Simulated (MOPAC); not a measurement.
**CH7BFNSi (SMILES C[SiH2]B(N)F) at PM6-D3H4**

Aim: the adiabatic ionisation energy of CH7BFNSi at PM6-D3H4, from 2 runs. 

Program for the calculation: MOPAC 23.2.5.

2 further runs of the same task are left out: 2 set aside as unsound or not needed.

### Step 1. The molecule

The species is CH7BFNSi (12 atoms), meant as a singlet with charge 0. As SMILES, `C[SiH2]B(N)F`. All atoms were displaced at random from a relaxed shape. The run starts from this shape.

Bond lengths: C1–Si2 1.880 Å, Si2–B3 2.035 Å, B3–N4 1.400 Å, B3–F5 1.319 Å, C1–H6 1.078 Å, C1–H7 1.095 Å, C1–H8 1.111 Å, Si2–H9 1.496 Å, Si2–H10 1.494 Å, N4–H11 1.008 Å, N4–H12 1.010 Å. Some angles: C1–Si2–B3 112.1°, Si2–B3–N4 122.7°, Si2–B3–F5 119.9°, N4–B3–F5 117.3°, C1–Si2–H9 109.3°, C1–Si2–H10 109.5°, B3–Si2–H9 110.2°, B3–Si2–H10 109.7°, Si2–C1–H6 110.5°, Si2–C1–H7 111.3°.

### Step 2. A geometry optimisation at PM6-D3H4

File job.mop:

```
PM6-D3H4 PRECISE CYCLES=300 EF MULLIK GNORM=0.05 DISP AUX(PRECISION=9) THREADS=1
job CH7BFNSi
C[SiH2]B(N)F
C     -1.827780 1     0.422811 1    -0.770112 1
Si    -0.523034 1    -0.722090 1    -0.048046 1
B      1.014380 1     0.307022 1     0.798564 1
N      2.356299 1     0.049482 1     0.494048 1
F      0.763230 1     1.276084 1     1.657862 1
H     -1.407847 1     1.022321 1    -1.561889 1
H     -2.674218 1    -0.142818 1    -1.174314 1
H     -2.207598 1     1.087415 1     0.035352 1
H     -0.009025 1    -1.626489 1    -1.123806 1
H     -1.152744 1    -1.614880 1     0.970542 1
H      3.114498 1     0.569101 1     0.906671 1
H      2.649302 1    -0.652303 1    -0.170200 1
```

Run with:

```sh
$ mopac job.mop
```

job.out:

```text
MOPAC v23.2.5
PM6-D3H4 CALCULATION RESULTS

 *  PM6-D3H4   - CORRECT DISPERSION AND HYDROGEN BOND TERMS USING THE D3H4 METHOD
 *  PRECISE    - TIGHTER CRITERIA TO BE USED
 *  EF         - USE EF ROUTINE FOR MINIMUM SEARCH
 *  THREADS=1  - MULTI-THREADING NOT USED
 *  CYCLES=    - DO A MAXIMUM OF 300 STEPS
 *  GNORM      - EXIT WHEN GRADIENT NORM DROPS BELOW 0.050
 *  AUX        - OUTPUT AUXILIARY INFORMATION
 *  DISP       - PRINT DISPERSION AND HYDROGEN BOND ENERGIES
 *  MULLIK     - THE MULLIKEN ANALYSIS TO BE PERFORMED
PM6-D3H4 PRECISE CYCLES=300 EF MULLIK GNORM=0.05 DISP AUX(PRECISION=9) THREADS=1
 job CH7BFNSi
 C[SiH2]B(N)F
   ATOM   CHEMICAL          X               Y               Z
  NUMBER   SYMBOL      (ANGSTROMS)     (ANGSTROMS)     (ANGSTROMS)

     1       C         -1.82778000  *   0.42281100  *  -0.77011200  *
     2      Si         -0.52303400  *  -0.72209000  *  -0.04804600  *
     3       B          1.01438000  *   0.30702200  *   0.79856400  *
     4       N          2.35629900  *   0.04948200  *   0.49404800  *
     5       F          0.76323000  *   1.27608400  *   1.65786200  *
     6       H         -1.40784700  *   1.02232100  *  -1.56188900  *
     7       H         -2.67421800  *  -0.14281800  *  -1.17431400  *
     8       H         -2.20759800  *   1.08741500  *   0.03535200  *
     9       H         -0.00902500  *  -1.62648900  *  -1.12380600  *
    10       H         -1.15274400  *  -1.61488000  *   0.97054200  *
    11       H          3.11449800  *   0.56910100  *   0.90667100  *
    12       H          2.64930200  *  -0.65230300  *  -0.17020000  *

          CARTESIAN COORDINATES

    NO.       ATOM           X           Y           Z

     1         C         -1.8278      0.4228     -0.7701
     2        Si         -0.5230     -0.7221     -0.0480
     3         B          1.0144      0.3070      0.7986
     4         N          2.3563      0.0495      0.4940
     5         F          0.7632      1.2761      1.6579
     6         H         -1.4078      1.0223     -1.5619
     7         H         -2.6742     -0.1428     -1.1743
     8         H         -2.2076      1.0874      0.0354
     9         H         -0.0090     -1.6265     -1.1238
    10         H         -1.1527     -1.6149      0.9705
    11         H          3.1145      0.5691      0.9067
    12         H          2.6493     -0.6523     -0.1702

           Empirical Formula: C H7 N Si B F  =    12 atoms

      MOLECULAR POINT GROUP   :   C1

      RHF CALCULATION, NO. OF DOUBLY OCCUPIED LEVELS = 15

          Geometry optimization using EF

          DIAGONAL MATRIX USED AS START HESSIAN

 CYCLE:     1 TIME:   0.008 TIME LEFT:  2.00D  GRAD.:    72.989 HEAT: -80.35574
 CYCLE:     2 TIME:   0.008 TIME LEFT:  2.00D  GRAD.:    75.074 HEAT: -80.66171
 CYCLE:     3 TIME:   0.004 TIME LEFT:  2.00D  GRAD.:    42.646 HEAT: -82.02178
 CYCLE:     4 TIME:   0.008 TIME LEFT:  2.00D  GRAD.:    21.299 HEAT: -82.70823
 CYCLE:     5 TIME:   0.004 TIME LEFT:  2.00D  GRAD.:    10.264 HEAT: -82.89827
 CYCLE:     6 TIME:   0.004 TIME LEFT:  2.00D  GRAD.:     9.961 HEAT: -82.94929
 CYCLE:     7 TIME:   0.004 TIME LEFT:  2.00D  GRAD.:     9.281 HEAT: -82.97318
 CYCLE:     8 TIME:   0.004 TIME LEFT:  2.00D  GRAD.:    10.669 HEAT: -82.97596
 CYCLE:     9 TIME:   0.004 TIME LEFT:  2.00D  GRAD.:     4.063 HEAT: -83.01591
 CYCLE:    10 TIME:   0.004 TIME LEFT:  2.00D  GRAD.:     2.935 HEAT: -83.02702
 CYCLE:    11 TIME:   0.004 TIME LEFT:  2.00D  GRAD.:     2.562 HEAT: -83.03837
 CYCLE:    12 TIME:   0.004 TIME LEFT:  2.00D  GRAD.:     2.829 HEAT: -83.06207
 CYCLE:    13 TIME:   0.004 TIME LEFT:  2.00D  GRAD.:     2.267 HEAT: -83.07430
 CYCLE:    14 TIME:   0.004 TIME LEFT:  2.00D  GRAD.:     2.439 HEAT: -83.08115
 CYCLE:    15 TIME:   0.004 TIME LEFT:  2.00D  GRAD.:     1.667 HEAT: -83.08840
 CYCLE:    16 TIME:   0.004 TIME LEFT:  2.00D  GRAD.:     1.611 HEAT: -83.09580
 CYCLE:    17 TIME:   0.004 TIME LEFT:  2.00D  GRAD.:     1.556 HEAT: -83.10016
 CYCLE:    18 TIME:   0.000 TIME LEFT:  2.00D  GRAD.:     1.565 HEAT: -83.10487
 CYCLE:    19 TIME:   0.004 TIME LEFT:  2.00D  GRAD.:     1.533 HEAT: -83.10961
 CYCLE:    20 TIME:   0.004 TIME LEFT:  2.00D  GRAD.:     1.396 HEAT: -83.11475
 CYCLE:    21 TIME:   0.004 TIME LEFT:  2.00D  GRAD.:     1.099 HEAT: -83.11861
 CYCLE:    22 TIME:   0.004 TIME LEFT:  2.00D  GRAD.:     0.790 HEAT: -83.12055
 CYCLE:    23 TIME:   0.004 TIME LEFT:  2.00D  GRAD.:     0.689 HEAT: -83.12151
 CYCLE:    24 TIME:   0.008 TIME LEFT:  2.00D  GRAD.:     0.704 HEAT: -83.12255
 CYCLE:    25 TIME:   0.004 TIME LEFT:  2.00D  GRAD.:     0.749 HEAT: -83.12388
 CYCLE:    26 TIME:   0.004 TIME LEFT:  2.00D  GRAD.:     0.604 HEAT: -83.12501
 CYCLE:    27 TIME:   0.004 TIME LEFT:  2.00D  GRAD.:     0.432 HEAT: -83.12555
 CYCLE:    28 TIME:   0.004 TIME LEFT:  2.00D  GRAD.:     0.363 HEAT: -83.12578
 CYCLE:    29 TIME:   0.000 TIME LEFT:  2.00D  GRAD.:     0.333 HEAT: -83.12601
 CYCLE:    30 TIME:   0.008 TIME LEFT:  2.00D  GRAD.:     0.382 HEAT: -83.12635
 CYCLE:    31 TIME:   0.004 TIME LEFT:  2.00D  GRAD.:     0.405 HEAT: -83.12678
 CYCLE:    32 TIME:   0.004 TIME LEFT:  2.00D  GRAD.:     0.379 HEAT: -83.12714
 CYCLE:    33 TIME:   0.004 TIME LEFT:  2.00D  GRAD.:     0.349 HEAT: -83.12748
 CYCLE:    34 TIME:   0.004 TIME LEFT:  2.00D  GRAD.:     0.344 HEAT: -83.12782
 CYCLE:    35 TIME:   0.004 TIME LEFT:  2.00D  GRAD.:     0.331 HEAT: -83.12815
 CYCLE:    36 TIME:   0.004 TIME LEFT:  2.00D  GRAD.:     0.284 HEAT: -83.12842
 CYCLE:    37 TIME:   0.004 TIME LEFT:  2.00D  GRAD.:     0.242 HEAT: -83.12863
 CYCLE:    38 TIME:   0.004 TIME LEFT:  2.00D  GRAD.:     0.252 HEAT: -83.12881
 CYCLE:    39 TIME:   0.004 TIME LEFT:  2.00D  GRAD.:     0.297 HEAT: -83.12901
 CYCLE:    40 TIME:   0.004 TIME LEFT:  2.00D  GRAD.:     0.331 HEAT: -83.12924
 CYCLE:    41 TIME:   0.004 TIME LEFT:  2.00D  GRAD.:     0.312 HEAT: -83.12952
 CYCLE:    42 TIME:   0.004 TIME LEFT:  2.00D  GRAD.:     0.220 HEAT: -83.12966
 CYCLE:    43 TIME:   0.004 TIME LEFT:  2.00D  GRAD.:     0.203 HEAT: -83.12978
 CYCLE:    44 TIME:   0.004 TIME LEFT:  2.00D  GRAD.:     0.147 HEAT: -83.12982
 CYCLE:    45 TIME:   0.004 TIME LEFT:  2.00D  GRAD.:     0.139 HEAT: -83.12990
 CYCLE:    46 TIME:   0.004 TIME LEFT:  2.00D  GRAD.:     0.180 HEAT: -83.12998
 CYCLE:    47 TIME:   0.004 TIME LEFT:  2.00D  GRAD.:     0.354 HEAT: -83.13021
 CYCLE:    48 TIME:   0.004 TIME LEFT:  2.00D  GRAD.:     0.270 HEAT: -83.13033
 CYCLE:    49 TIME:   0.004 TIME LEFT:  2.00D  GRAD.:     0.365 HEAT: -83.13060
 CYCLE:    50 TIME:   0.004 TIME LEFT:  2.00D  GRAD.:     0.329 HEAT: -83.13074
 CYCLE:    51 TIME:   0.004 TIME LEFT:  2.00D  GRAD.:     0.382 HEAT: -83.13164
 CYCLE:    52 TIME:   0.004 TIME LEFT:  2.00D  GRAD.:     0.294 HEAT: -83.13188
 CYCLE:    53 TIME:   0.004 TIME LEFT:  2.00D  GRAD.:     0.448 HEAT: -83.13215
 CYCLE:    54 TIME:   0.004 TIME LEFT:  2.00D  GRAD.:     0.317 HEAT: -83.13247
 CYCLE:    55 TIME:   0.004 TIME LEFT:  2.00D  GRAD.:     0.247 HEAT: -83.13269
 CYCLE:    56 TIME:   0.004 TIME LEFT:  2.00D  GRAD.:     0.249 HEAT: -83.13322
 CYCLE:    57 TIME:   0.004 TIME LEFT:  2.00D  GRAD.:     0.233 HEAT: -83.13345
 CYCLE:    58 TIME:   0.004 TIME LEFT:  2.00D  GRAD.:     0.254 HEAT: -83.13374
 CYCLE:    59 TIME:   0.004 TIME LEFT:  2.00D  GRAD.:     0.227 HEAT: -83.13383
 CYCLE:    60 TIME:   0.004 TIME LEFT:  2.00D  GRAD.:     0.672 HEAT: -83.13394
 CYCLE:    61 TIME:   0.004 TIME LEFT:  2.00D  GRAD.:     0.230 HEAT: -83.13442
 CYCLE:    62 TIME:   0.004 TIME LEFT:  2.00D  GRAD.:     0.095 HEAT: -83.13450
 CYCLE:    63 TIME:   0.004 TIME LEFT:  2.00D  GRAD.:     0.110 HEAT: -83.13453
 CYCLE:    64 TIME:   0.004 TIME LEFT:  2.00D  GRAD.:     0.128 HEAT: -83.13457
 CYCLE:    65 TIME:   0.004 TIME LEFT:  2.00D  GRAD.:     0.194 HEAT: -83.13469
 CYCLE:    66 TIME:   0.004 TIME LEFT:  2.00D  GRAD.:     0.214 HEAT: -83.13480
 CYCLE:    67 TIME:   0.004 TIME LEFT:  2.00D  GRAD.:     0.636 HEAT: -83.13495
 CYCLE:    68 TIME:   0.004 TIME LEFT:  2.00D  GRAD.:     0.343 HEAT: -83.13559
 CYCLE:    69 TIME:   0.004 TIME LEFT:  2.00D  GRAD.:     0.283 HEAT: -83.13577
 CYCLE:    70 TIME:   0.004 TIME LEFT:  2.00D  GRAD.:     0.488 HEAT: -83.13672
 CYCLE:    71 TIME:   0.004 TIME LEFT:  2.00D  GRAD.:     0.497 HEAT: -83.13742
 CYCLE:    72 TIME:   0.004 TIME LEFT:  2.00D  GRAD.:     1.166 HEAT: -83.14134
 CYCLE:    73 TIME:   0.004 TIME LEFT:  2.00D  GRAD.:     0.718 HEAT: -83.14221
 CYCLE:    74 TIME:   0.008 TIME LEFT:  2.00D  GRAD.:     1.331 HEAT: -83.14207
 CYCLE:    75 TIME:   0.004 TIME LEFT:  2.00D  GRAD.:     0.395 HEAT: -83.14353
 CYCLE:    76 TIME:   0.008 TIME LEFT:  2.00D  GRAD.:     0.252 HEAT: -83.14371
 CYCLE:    77 TIME:   0.004 TIME LEFT:  2.00D  GRAD.:     0.316 HEAT: -83.14393
 CYCLE:    78 TIME:   0.004 TIME LEFT:  2.00D  GRAD.:     0.338 HEAT: -83.14408
 CYCLE:    79 TIME:   0.004 TIME LEFT:  2.00D  GRAD.:     0.411 HEAT: -83.14426
 CYCLE:    80 TIME:   0.000 TIME LEFT:  2.00D  GRAD.:     0.165 HEAT: -83.14439
 CYCLE:    81 TIME:   0.008 TIME LEFT:  2.00D  GRAD.:     0.120 HEAT: -83.14454
 CYCLE:    82 TIME:   0.004 TIME LEFT:  2.00D  GRAD.:     0.088 HEAT: -83.14458
 CYCLE:    83 TIME:   0.004 TIME LEFT:  2.00D  GRAD.:     0.143 HEAT: -83.14460
 CYCLE:    84 TIME:   0.000 TIME LEFT:  2.00D  GRAD.:     0.015 HEAT: -83.14461

     GRADIENT =  0.01509 IS LESS THAN CUTOFF =  0.05000

 -------------------------------------------------------------------------------
 PM6-D3H4 PRECISE CYCLES=300 EF MULLIK GNORM=0.05 DISP AUX(PRECISION=9) THREADS=1
 job CH7BFNSi
 C[SiH2]B(N)F

     GEOMETRY OPTIMISED USING EIGENVECTOR FOLLOWING (EF).
     SCF FIELD WAS ACHIEVED

                              PM6-D3H4 CALCULATION

          FINAL HEAT OF FORMATION =        -83.14461 KCAL/MOL =    -347.87705 KJ/MOL

          TOTAL ENERGY            =     -23023.86008 KCAL/MOL = ELECTRONIC ENERGY + CORE-CORE REPULSION
          ENERGY OF ATOMS         =      22934.50555 KCAL/MOL
                              SUM =        -89.35452 KCAL/MOL
          DISPERSION ENERGY       =         -0.93912 KCAL/MOL
          H - H CORRECTION ENERGY =          7.14903 KCAL/MOL
                              SUM =        -83.14461 KCAL/MOL = FINAL HEAT OF FORMATION

          TOTAL ENERGY            =       -998.40907 EV
          ELECTRONIC ENERGY       =      -2914.70292 EV
          CORE-CORE REPULSION     =       1916.29385 EV
          COSMO AREA              =        134.75 SQUARE ANGSTROMS
          COSMO VOLUME            =        125.75 CUBIC ANGSTROMS

          GRADIENT NORM           =          0.01509          =       0.00436 PER ATOM
          IONIZATION POTENTIAL    =          9.167778 EV
          HOMO LUMO ENERGIES (EV) =         -9.168  0.252
          NO. OF FILLED LEVELS    =         15
          MOLECULAR WEIGHT        =         90.9669         POINT GROUP:  C1

          MOLECULAR DIMENSIONS (Angstroms)

            Atom       Atom       Distance
            H    11    H     7     6.32302
            H     6    H    10     3.57256
            H     9    F     5     3.42080

          SCF CALCULATIONS        =         88

          WALL-CLOCK TIME         =      0.355 SECONDS
          COMPUTATION TIME        =      0.234 SECONDS

   ATOM   CHEMICAL          X               Y               Z
  NUMBER   SYMBOL      (ANGSTROMS)     (ANGSTROMS)     (ANGSTROMS)

     1       C         -1.89407186  *   0.41640893  *  -0.64575390  *
     2      Si         -0.53813927  *  -0.74820865  *  -0.15211572  *
     3       B          1.04130597  *   0.29609431  *   0.71801302  *
     4       N          2.41828600  *  -0.01371730  *   0.65789112  *
     5       F          0.75926039  *   1.40785112  *   1.45175449  *
     6       H         -1.52399354  *   1.14392667  *  -1.41013902  *
     7       H         -2.76742876  *  -0.13882691  *  -1.06682133  *
     8       H         -2.23071661  *   0.99415549  *   0.25380595  *
     9       H         -0.01124913  *  -1.48010747  *  -1.32951465  *
    10       H         -1.01515611  *  -1.74301161  *   0.83919128  *
    11       H          3.12464501  *   0.54118545  *   1.12444066  *
    12       H          2.74282382  *  -0.81569455  *   0.13931143  *

                             CARTESIAN COORDINATES

   1    C       -1.894071857     0.416408931    -0.645753904
   2   Si       -0.538139270    -0.748208648    -0.152115715
   3    B        1.041305973     0.296094312     0.718013017
   4    N        2.418285997    -0.013717301     0.657891117
   5    F        0.759260394     1.407851123     1.451754487
   6    H       -1.523993536     1.143926671    -1.410139024
   7    H       -2.767428763    -0.138826912    -1.066821333
   8    H       -2.230716613     0.994155489     0.253805951
   9    H       -0.011249126    -1.480107471    -1.329514649
  10    H       -1.015156108    -1.743011609     0.839191281
  11    H        3.124645013     0.541185448     1.124440664
  12    H        2.742823817    -0.815694555     0.139311430

           Empirical Formula: C H7 N Si B F  =    12 atoms

      MOLECULAR POINT GROUP   :   C1

                  EIGENVALUES
 -39.79830 -30.61969 -24.53654 -18.32559 -18.00291 -16.73466 -15.62722 -15.12349
 -14.13827 -13.81201 -13.69655 -11.25799 -10.93752 -10.56126  -9.16778   0.25183
   0.57327   0.94378   1.57961   1.87173   1.99179   2.44408   3.31088   3.80072
   4.23025   4.63310   4.74689   5.83817   5.86212   5.88491   6.92391   7.01079

              NET ATOMIC CHARGES AND DIPOLE CONTRIBUTIONS

  ATOM NO.   TYPE          CHARGE      No. of ELECS.   s-Pop       p-Pop       d-Pop
    1          C          -0.781310        4.7813     1.08303     3.69828
    2         Si           0.300913        3.6991     1.22731     1.90841     0.56336
    3          B           0.167492        2.8325     1.09680     1.73570
    4          N          -0.506293        5.5063     1.46430     4.04199
    5          F          -0.298825        7.2988     1.95299     5.34584
    6          H           0.200834        0.7992     0.79917
    7          H           0.197282        0.8027     0.80272
    8          H           0.207060        0.7929     0.79294
    9          H           0.005423        0.9946     0.99458
   10          H           0.012176        0.9878     0.98782
   11          H           0.244542        0.7555     0.75546
   12          H           0.250704        0.7493     0.74930
 DIPOLE           X         Y         Z       TOTAL
 POINT-CHG.     0.800    -2.920    -1.518     3.387
 HYBRID         0.266     1.477     0.254     1.522
 SUM            1.065    -1.442    -1.264     2.194

          ATOMIC ORBITAL ELECTRON POPULATIONS

     Atom    s        px        py        pz      x^2-y^2     xz        z^2       yz        xy
    1  C   1.08303   1.25417   1.24329   1.20082
    2 Si   1.22731   0.57719   0.62827   0.70295   0.06005   0.11197   0.05063   0.19672   0.14400
    3  B   1.09680   0.70397   0.55472   0.47702
    4  N   1.46430   1.19444   1.33497   1.51259
    5  F   1.95299   1.94654   1.60705   1.79224
    6  H   0.79917
    7  H   0.80272
    8  H   0.79294
    9  H   0.99458
   10  H   0.98782
   11  H   0.75546
   12  H   0.74930

           MULLIKEN POPULATION ANALYSIS

        MULLIKEN POPULATIONS AND CHARGES

      NO.  ATOM   POPULATION      CHARGE
        1    C     5.014285     -1.014285
        2   Si     3.508512      0.491488
        3    B     2.771983      0.228017
        4    N     5.726626     -0.726626
        5    F     7.321623     -0.321623
        6    H     0.765827      0.234173
        7    H     0.769378      0.230622
        8    H     0.759008      0.240992
        9    H     0.991307      0.008693
       10    H     0.983213      0.016787
       11    H     0.697334      0.302666
       12    H     0.690903      0.309097

          Chemical-Potential Equalization

          Energy                    =                  NaN   kcal/mol
          Pot(1)                    =                  NaN   eV
          Dipole correction(1)      =                  NaN   au

 *                    *
 * JOB ENDED NORMALLY *
 *                    *

 TOTAL JOB TIME:             0.36 SECONDS

 == MOPAC DONE ==
```

Wall time 0.38 s (1 thread of Arm Neoverse V2, shared host).

Step by step:

| step | energy from the first frame kept (eV) | largest force (eV/Å) |
| --- | --- | --- |
| 0 | 0.0000 | 1.6509 |
| 4 | -0.1103 | 0.2157 |
| 8 | -0.1154 | 0.1023 |
| 12 | -0.1179 | 0.0400 |
| 16 | -0.1190 | 0.0280 |
| 20 | -0.1198 | 0.0267 |
| 24 | -0.1200 | 0.0186 |
| 28 | -0.1201 | 0.0057 |
| 32 | -0.1202 | 0.0063 |
| 36 | -0.1202 | 0.0045 |
| 40 | -0.1203 | 0.0055 |
| 44 | -0.1203 | 0.0033 |
| 48 | -0.1203 | 0.0079 |
| 52 | -0.1204 | 0.0090 |
| 56 | -0.1205 | 0.0046 |
| 60 | -0.1205 | 0.0046 |
| 64 | -0.1205 | 0.0044 |
| 68 | -0.1206 | 0.0058 |
| 72 | -0.1208 | 0.0147 |
| 76 | -0.1209 | 0.0074 |
| 80 | -0.1209 | 0.0029 |
| 83 | -0.1209 | 0.0003 |

After the run. Bond lengths: C1–Si2 1.854 Å, Si2–B3 2.084 Å, B3–N4 1.413 Å, B3–F5 1.362 Å, C1–H6 1.118 Å, C1–H7 1.117 Å, C1–H8 1.121 Å, Si2–H9 1.483 Å, Si2–H10 1.483 Å, N4–H11 1.012 Å, N4–H12 1.009 Å. Some angles: C1–Si2–B3 110.5°, Si2–B3–N4 127.7°, Si2–B3–F5 118.5°, N4–B3–F5 113.8°, C1–Si2–H9 111.0°, C1–Si2–H10 111.3°, B3–Si2–H9 108.0°, B3–Si2–H10 107.5°, Si2–C1–H6 110.4°, Si2–C1–H7 111.1°.

[end of part 1 of 2]
